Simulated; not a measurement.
# WCl₂ (singlet): wave-function methods side by side, def2-SVP

One table from this session's results is given with a row withheld; the runs are named, their logs left out.

The runs use an electronic-structure code, Gaussian basis; def2-SVP, core rule «outside noble gas», up to 14 orbitals frozen.

Plan: UHF; CCSD(T) on RHF; CCSD(T) on UHF; CISD; CCSDT(Q) on RHF; CASSCF and NEVPT2, 8 electrons in 8 orbitals.

13 further runs of the same task are left out: 9 that didn't finish, 4 set aside as unsound or not needed. Runs told in other sessions of the task aren't counted.

### The system

The geometry is a PBE0/def2-TZVP stationary point (not a proven minimum). No spin-orbit coupling is included. Elements past krypton take def2 core potentials.

3 atoms, charge 0, spin multiplicity 1.

Atoms are counted from 1 here; the program's logs count them from 0.

Bond lengths: W1–Cl2 2.205 Å, W1–Cl3 2.205 Å. Angles: Cl2–W1–Cl3 180.0°.

The first run:

Input file in.yaml:

```yaml
crystal:
  periodic: [false, false, false]
  atoms:
    - {symbol: W, position_ang: [0.000000, 0.000000, 0.000000]}
    - {symbol: Cl, position_ang: [0.000000, 0.000000, -2.205300]}
    - {symbol: Cl, position_ang: [0.000000, 0.000000, 2.205300]}
basis:
  gaussian: {orbitals: def2-SVP}
magnetization: {spin_polarized: true, initial_magnetization: 0}
hamiltonian: {xc: hf}
output: {orbitals: {seedname: orbitals}}
```

Launch:

```console
$ dft run in.yaml --threads 1 --pin off --events-out ev --progress --plain --max-ram 2393MiB
```

Steps of the session up to this table: UHF; CCSD(T) on RHF; CCSD(T) on UHF; CISD; CCSDT(Q) on RHF; CASSCF and NEVPT2, 8 electrons in 8 orbitals.

One of the session's tables, all rows but one given; the rest of the session is left out.

```
         method  from RCCSDT(Q) (kcal/mol)
            RHF                          ?
            UHF                    +257.49
           RMP2                     +33.96
           UMP2                     +22.01
          RCCSD                     +13.18
          UCCSD                      +0.24
       RCCSD(T)                      +3.13
       UCCSD(T)                     -10.06
         RCCSDT                      +0.95
      RCCSDT(Q)                          0
CASSCF frontier                    +236.62
NEVPT2 frontier                     +38.45
```

Estimate the missing values for RHF.

The run gave: from RCCSDT(Q) (kcal/mol): +274.98. In the column «from RCCSDT(Q) (kcal/mol)» it is the highest.

Not comparable, so not listed: CISD (they don't share determinant, frozen orbitals or solution with the rows shown, or repeat one).

The program flags UCCSD(T) as in doubt (see the logs), so read those rows with care; the flags are large orbital response, other amplitudes.

Limits of these values: The determinant of HF (⟨S²⟩ 1.15) is far from a pure spin state, so its energy mixes those of several spin states; that is harmless only where they are near-degenerate. The determinant of CCSD(T) (⟨S²⟩ 1.15) is far from a pure spin state, so its energy mixes those of several spin states; high orders of coupled cluster remove much of that, low ones don't. The program flags UCCSD(T) as in doubt, so read those rows with care; the flags are large orbital response, other amplitudes. Warnings: restricted reference is unstable; spin contamination; large T1 diagnostic. Restricted and unrestricted rows rest on different reference determinants; a gap between their highest levels can come from leftover correlation error, from unlike frozen cores or from another state. Warnings in the runs' records: large orbital response.

Time and hardware: 6 timed runs behind this (inputs of 3 atoms) took 8.5 s to 3.8 min of wall time each (median 19 s), on one thread of Arm Neoverse V1. For example: CCSD(T)/def2-SVP (2 runs), 13 s to 3.8 min each; CCSDT(Q)/def2-SVP, 2.9 min. Each time covers all that its run computed. The hosts were shared with other jobs. The program was a development build.
